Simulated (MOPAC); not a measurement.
**AsI3 (arsenic triiodide): PM6-D3H4**

Aim: the adiabatic ionisation energy of AsI3 (arsenic triiodide) at PM6-D3H4, from 2 runs. 

The results are computed with MOPAC 23.2.5.

1 further run of the same task is left out (set aside as unsound or not needed).

### 1 The structure to begin with

AsI3 has 4 atoms, charge 0, and is taken as a singlet. As SMILES, `I[As](I)I`. All atoms were displaced at random from a relaxed shape. The run starts from this shape.

Bond lengths: I1–As2 2.533 Å, As2–I3 2.548 Å, As2–I4 2.554 Å. Angles: I1–As2–I3 102.2°, I1–As2–I4 101.6°, I3–As2–I4 101.4°.

### 2 A geometry optimisation at PM6-D3H4

Contents of mol.mop:

```
pm6-d3h4 disp bonds precise cycles=300 gnorm=0.01 aux(precision=9) threads=1


I 0.802709 1 0.755697 1 2.013470 1
As -0.768660 1 -0.212125 1 0.278861 1
I 0.627452 1 -2.093233 1 -0.722759 1
I -0.644336 1 1.548847 1 -1.566523 1
```

Started as:

```
mopac mol.mop
```

mol.out:

```text
MOPAC v23.2.5
PM6-D3H4 CALCULATION RESULTS

 *  PM6-D3H4   - CORRECT DISPERSION AND HYDROGEN BOND TERMS USING THE D3H4 METHOD
 *  PRECISE    - TIGHTER CRITERIA TO BE USED
 *  THREADS=1  - MULTI-THREADING NOT USED
 *  CYCLES=    - DO A MAXIMUM OF 300 STEPS
 *  GNORM      - EXIT WHEN GRADIENT NORM DROPS BELOW 0.010
 *  AUX        - OUTPUT AUXILIARY INFORMATION
 *  DISP       - PRINT DISPERSION AND HYDROGEN BOND ENERGIES
 *  BONDS      - FINAL BOND-ORDER MATRIX TO BE PRINTED
pm6-d3h4 disp bonds precise cycles=300 gnorm=0.01 aux(precision=9) threads=1

   ATOM   CHEMICAL          X               Y               Z
  NUMBER   SYMBOL      (ANGSTROMS)     (ANGSTROMS)     (ANGSTROMS)

     1       I          0.80270900  *   0.75569700  *   2.01347000  *
     2      As         -0.76866000  *  -0.21212500  *   0.27886100  *
     3       I          0.62745200  *  -2.09323300  *  -0.72275900  *
     4       I         -0.64433600  *   1.54884700  *  -1.56652300  *

          CARTESIAN COORDINATES

    NO.       ATOM           X           Y           Z

     1         I          0.8027      0.7557      2.0135
     2        As         -0.7687     -0.2121      0.2789
     3         I          0.6275     -2.0932     -0.7228
     4         I         -0.6443      1.5488     -1.5665

           Empirical Formula: I3 As  =     4 atoms

      MOLECULAR POINT GROUP   :   C3v

      RHF CALCULATION, NO. OF DOUBLY OCCUPIED LEVELS = 13

          Geometry optimization using EF

          DIAGONAL MATRIX USED AS START HESSIAN

 CYCLE:     1 TIME:   0.016 TIME LEFT:  2.00D  GRAD.:    63.423 HEAT:  12.59011
 CYCLE:     2 TIME:   0.000 TIME LEFT:  2.00D  GRAD.:    37.817 HEAT:  6.578015
 CYCLE:     3 TIME:   0.008 TIME LEFT:  2.00D  GRAD.:    23.670 HEAT:  4.491132
 CYCLE:     4 TIME:   0.000 TIME LEFT:  2.00D  GRAD.:    18.398 HEAT:  3.561824
 CYCLE:     5 TIME:   0.008 TIME LEFT:  2.00D  GRAD.:    11.122 HEAT:  2.112651
 CYCLE:     6 TIME:   0.000 TIME LEFT:  2.00D  GRAD.:     6.112 HEAT:  1.723469
 CYCLE:     7 TIME:   0.008 TIME LEFT:  2.00D  GRAD.:     2.412 HEAT:  1.632213
 CYCLE:     8 TIME:   0.000 TIME LEFT:  2.00D  GRAD.:     1.585 HEAT:  1.616703
 CYCLE:     9 TIME:   0.000 TIME LEFT:  2.00D  GRAD.:     1.485 HEAT:  1.608100
 CYCLE:    10 TIME:   0.008 TIME LEFT:  2.00D  GRAD.:     1.339 HEAT:  1.601111
 CYCLE:    11 TIME:   0.000 TIME LEFT:  2.00D  GRAD.:     0.863 HEAT:  1.596625
 CYCLE:    12 TIME:   0.008 TIME LEFT:  2.00D  GRAD.:     0.222 HEAT:  1.595066
 CYCLE:    13 TIME:   0.000 TIME LEFT:  2.00D  GRAD.:     0.088 HEAT:  1.594913
 CYCLE:    14 TIME:   0.008 TIME LEFT:  2.00D  GRAD.:     0.043 HEAT:  1.594896
 CYCLE:    15 TIME:   0.000 TIME LEFT:  2.00D  GRAD.:     0.035 HEAT:  1.594890
 CYCLE:    16 TIME:   0.000 TIME LEFT:  2.00D  GRAD.:     0.026 HEAT:  1.594883
 CYCLE:    17 TIME:   0.008 TIME LEFT:  2.00D  GRAD.:     0.013 HEAT:  1.594881
 CYCLE:    18 TIME:   0.000 TIME LEFT:  2.00D  GRAD.:     0.004 HEAT:  1.594880

     GRADIENT =  0.00425 IS LESS THAN CUTOFF =  0.01000

 -------------------------------------------------------------------------------
 pm6-d3h4 disp bonds precise cycles=300 gnorm=0.01 aux(precision=9) threads=1

     GEOMETRY OPTIMISED USING EIGENVECTOR FOLLOWING (EF).
     SCF FIELD WAS ACHIEVED

                              PM6-D3H4 CALCULATION

          FINAL HEAT OF FORMATION =          1.59488 KCAL/MOL =       6.67298 KJ/MOL

          TOTAL ENERGY            =     -20147.97814 KCAL/MOL = ELECTRONIC ENERGY + CORE-CORE REPULSION
          ENERGY OF ATOMS         =      20149.60559 KCAL/MOL
                              SUM =          1.62745 KCAL/MOL
          DISPERSION ENERGY       =         -0.03257 KCAL/MOL
                              SUM =          1.59488 KCAL/MOL = FINAL HEAT OF FORMATION

          TOTAL ENERGY            =       -873.69902 EV
          ELECTRONIC ENERGY       =      -1863.25744 EV
          CORE-CORE REPULSION     =        989.55842 EV
          COSMO AREA              =        160.98 SQUARE ANGSTROMS
          COSMO VOLUME            =        163.78 CUBIC ANGSTROMS

          GRADIENT NORM           =          0.00425          =       0.00213 PER ATOM
          IONIZATION POTENTIAL    =          8.716877 EV
          HOMO LUMO ENERGIES (EV) =         -8.717 -2.574
          NO. OF FILLED LEVELS    =         13
          MOLECULAR WEIGHT        =        455.6351         POINT GROUP:  C3v

          MOLECULAR DIMENSIONS (Angstroms)

            Atom       Atom       Distance
            I     3    I     1     3.84506
            I     4    I     3     3.32988
           As     2    I     3     0.69931

          SCF CALCULATIONS        =         19

          WALL-CLOCK TIME         =      0.070 SECONDS
          COMPUTATION TIME        =      0.072 SECONDS

   ATOM   CHEMICAL          X               Y               Z
  NUMBER   SYMBOL      (ANGSTROMS)     (ANGSTROMS)     (ANGSTROMS)

     1       I          0.71736426  *   0.71288258  *   1.98751403  *
     2      As         -0.45749237  *  -0.12493971  *   0.16136264  *
     3       I          0.53759618  *  -2.05580354  *  -0.67454162  *
     4       I         -0.70822435  *   1.48724223  *  -1.49850332  *

                             CARTESIAN COORDINATES

   1    I        0.717364261     0.712882584     1.987514035
   2   As       -0.457492374    -0.124939714     0.161362637
   3    I        0.537596183    -2.055803537    -0.674541623
   4    I       -0.708224346     1.487242226    -1.498503315

           Empirical Formula: I3 As  =     4 atoms

      MOLECULAR POINT GROUP   :   C3v

                  EIGENVALUES
 -22.50203 -22.50186 -21.84814 -18.38247 -13.64562 -13.64558 -13.33834 -10.61918
 -10.61913  -9.97727  -9.97723  -9.87987  -8.71688  -2.57431  -1.55251  -1.55247
  48.19395  48.19395  48.38650  48.48412  48.48412 108.95379 109.51465 109.51471
 109.53315 110.47265 110.47268 110.51679 111.20848 111.20860 111.32866 111.32873
 111.44221 111.44234 111.49548 112.12825

              NET ATOMIC CHARGES AND DIPOLE CONTRIBUTIONS

  ATOM NO.   TYPE          CHARGE      No. of ELECS.   s-Pop       p-Pop       d-Pop
    1          I          -0.166660        7.1667     1.92934     5.23297     0.00435
    2         As           0.499997        4.5000     1.75298     2.71371     0.03332
    3          I          -0.166670        7.1667     1.92935     5.23297     0.00435
    4          I          -0.166668        7.1667     1.92935     5.23297     0.00435
 DIPOLE           X         Y         Z       TOTAL
 POINT-CHG.    -1.536    -0.416     0.536     1.679
 HYBRID         1.412     0.382    -0.493     1.543
 SUM           -0.124    -0.034     0.044     0.136

          ATOMIC ORBITAL ELECTRON POPULATIONS

     Atom    s        px        py        pz      x^2-y^2     xz        z^2       yz        xy
    1  I   1.92934   1.84143   1.87373   1.51781   0.00038   0.00132   0.00116   0.00106   0.00044
    2 As   1.75298   1.02617   0.83886   0.84867   0.00447   0.00649   0.00402   0.01245   0.00588
    3  I   1.92935   1.86996   1.48555   1.87746   0.00109   0.00035   0.00054   0.00115   0.00122
    4  I   1.92935   1.87408   1.68323   1.67566   0.00068   0.00057   0.00093   0.00165   0.00053

          BONDING CONTRIBUTION OF EACH M.O.

  0.6873  0.6872  0.9172  0.2035  0.8365  0.8365  0.5944  0.1888  0.1888  0.4848
  0.4848  0.1297  0.3837 -2.1741 -2.1450 -2.1450 -0.0052 -0.0052 -0.0171 -0.0473
 -0.0473 -0.0087 -0.0028 -0.0028 -0.0062 -0.0013 -0.0013 -0.0003 -0.0040 -0.0040
 -0.0012 -0.0012 -0.0006 -0.0006 -0.0002 -0.0019

            (VALENCIES)   BOND ORDERS

     1  I     (1.218)     2 As 0.990     3  I 0.114     4  I 0.114

     2 As     (2.970)     1  I 0.990     3  I 0.990     4  I 0.990

     3  I     (1.218)     2 As 0.990     1  I 0.114     4  I 0.114

     4  I     (1.218)     2 As 0.990     1  I 0.114     3  I 0.114

 *                    *
 * JOB ENDED NORMALLY *
 *                    *

 TOTAL JOB TIME:             0.07 SECONDS

 == MOPAC DONE ==
```

Run time: 0.1 s. Hardware: 1 thread of Intel Xeon 6975P-C (Granite Rapids), shared host.

The path in brief:

```
step  energy from the first frame kept (eV)  largest force (eV/Å)
   0                                 0.0000                1.9238
   1                                -0.2607                1.3122
   2                                -0.3512                0.8292
   3                                -0.3915                0.5590
   4                                -0.4543                0.3172
   5                                -0.4712                0.1647
   6                                -0.4752                0.0653
   7                                -0.4759                0.0458
   8                                -0.4762                0.0492
   9                                -0.4765                0.0488
  10                                -0.4767                0.0298
  11                                -0.4768                0.0065
  12                                -0.4768                0.0023
  13                                -0.4768                0.0012
  14                                -0.4768                0.0010
  15                                -0.4768                0.0008
  16                                -0.4768                0.0004
  17                                -0.4768                0.0001
```

After the run. Bond lengths: I1–As2 2.327 Å, As2–I3 2.327 Å, As2–I4 2.327 Å. Angles: I1–As2–I3 111.4°, I1–As2–I4 111.4°, I3–As2–I4 111.4°.

### 3 The doublet cation: a structure relaxation at PM6-D3H4

Contents of job.mop:

```
DISP UHF DOUBLET CYCLES=300 CHARGE=1 GNORM=0.05 PM6-D3H4 THREADS=1 AUX(PRECISION=6)
AsI3, PM6-D3H4

I      0.717364 +1     0.712883 +1     1.987514 +1
As    -0.457492 +1    -0.124940 +1     0.161363 +1
I      0.537596 +1    -2.055804 +1    -0.674542 +1
I     -0.708224 +1     1.487242 +1    -1.498503 +1
```

Started as:

```
mopac job.mop
```

job.out, shortened:

```text
MOPAC v23.2.5
PM6-D3H4 CALCULATION RESULTS
[...]
 *  GNORM      - EXIT WHEN GRADIENT NORM DROPS BELOW 0.050
[...]
           Empirical Formula: I3 As  =     4 atoms
      MOLECULAR POINT GROUP   :   C3v
[...]
 CYCLE:     1 TIME:   0.016 TIME LEFT:  2.00D  GRAD.:    54.545 HEAT:  197.2206
[...]
 CYCLE:    18 TIME:   0.000 TIME LEFT:  2.00D  GRAD.:     0.039 HEAT:  185.0817
[...]
     SCF FIELD WAS ACHIEVED
[...]
                              SUM =        185.08166 KCAL/MOL = FINAL HEAT OF FORMATION
          TOTAL ENERGY            =       -865.74271 EV
          ELECTRONIC ENERGY       =      -1887.42077 EV
          CORE-CORE REPULSION     =       1021.67805 EV
          COSMO AREA              =        157.03 SQUARE ANGSTROMS
          COSMO VOLUME            =        157.49 CUBIC ANGSTROMS
          GRADIENT NORM           =          0.03910          =       0.01955 PER ATOM
          IONIZATION POTENTIAL    =         13.166685 EV
          ALPHA SOMO LUMO (EV)    =        -13.167 -7.402
          BETA  SOMO LUMO (EV)    =        -14.271 -7.285
          NO. OF ALPHA ELECTRONS  =         13
          NO. OF BETA  ELECTRONS  =         12
          MOLECULAR WEIGHT        =        455.6351         POINT GROUP:  D3h
[...]
                             CARTESIAN COORDINATES
   1    I        0.586246314     0.664680590     1.982721429
   2   As        0.050265087     0.012619415    -0.016040328
   3    I        0.399322192    -2.043266253    -0.615568832
   4    I       -0.828972978     1.417211447    -1.416373894
           Empirical Formula: I3 As  =     4 atoms
      MOLECULAR POINT GROUP   :   D3h
[...]
              NET ATOMIC CHARGES AND DIPOLE CONTRIBUTIONS
  ATOM NO.   TYPE          CHARGE      No. of ELECS.   s-Pop       p-Pop       d-Pop
    1          I           0.074471        6.9255     1.88837     5.03076     0.00640
    2         As           0.776532        4.2235     1.60454     2.57278     0.04615
    3          I           0.074427        6.9256     1.88840     5.03077     0.00640
    4          I           0.074569        6.9254     1.88832     5.03071     0.00640
 DIPOLE           X         Y         Z       TOTAL
 POINT-CHG.    -0.006     0.000     0.001     0.006
 HYBRID         0.005     0.001    -0.001     0.006
 SUM           -0.001     0.001    -0.001     0.002
[...]
                    (S**2)  =    0.796221
[...]
 * JOB ENDED NORMALLY *
[...]
```

Wall time 0.12 s (1 thread of Intel Xeon 6975P-C (Granite Rapids), shared host).

Step by step:

```
step  energy from the first frame kept (eV)  largest force (eV/Å)
   0                                 0.0000                1.7456
   1                                -0.1781                1.4176
   2                                -0.2870                1.0540
   3                                -0.3805                0.6718
   4                                -0.4946                0.3043
   5                                -0.5151                0.1297
   6                                -0.5217                0.1265
   7                                -0.5226                0.0906
   8                                -0.5245                0.0558
   9                                -0.5254                0.0372
  10                                -0.5260                0.0275
  11                                -0.5262                0.0263
  12                                -0.5263                0.0104
  13                                -0.5263                0.0085
  14                                -0.5263                0.0228
  15                                -0.5264                0.0193
  16                                -0.5264                0.0023
  17                                -0.5264                0.0013
```

After the run. Bond lengths: I1–As2 2.170 Å, As2–I3 2.170 Å, As2–I4 2.170 Å. Angles: I1–As2–I3 120.0°, I1–As2–I4 120.0°, I3–As2–I4 120.0°.

### 4 What came out

Level: PM6-D3H4.

| quantity | value |
| --- | --- |
| run 1, PM6-D3H4: total energy at the end | -32.10785 Eh |
| run 1, PM6-D3H4: dipole moment | 0.14 D |
| run 1, PM6-D3H4: HOMO energy | -8.72 eV |
| run 1, PM6-D3H4: LUMO energy | -2.57 eV |
| run 1, PM6-D3H4: HOMO–LUMO gap | 6.14 eV |
| run 1, PM6-D3H4: dispersion energy | -0.14 kJ/mol |
| run 1, PM6-D3H4: heat of formation | 1.6 kcal/mol |
| doublet cation: total energy at the end | -31.81546 Eh |
| doublet cation: HOMO energy (over α and β) | -13.17 eV |
| doublet cation: LUMO energy (over α and β) | -7.40 eV |
| doublet cation: dispersion energy | -0.09 kJ/mol |
| doublet cation: heat of formation | 185.1 kcal/mol |
| doublet cation: ⟨S²⟩ | 0.796 |
| adiabatic ionisation energy (to the doublet cation, no zero-point term) | 7.957 eV |

The adiabatic ionisation energy (to the doublet cation, no zero-point term) is 7.96 eV (768 kJ/mol). The optimisation (run 1, PM6-D3H4) took 17 steps and changed the energy by -0.477 eV. The optimisation (doublet cation) took 17 steps and changed the energy by -0.526 eV.
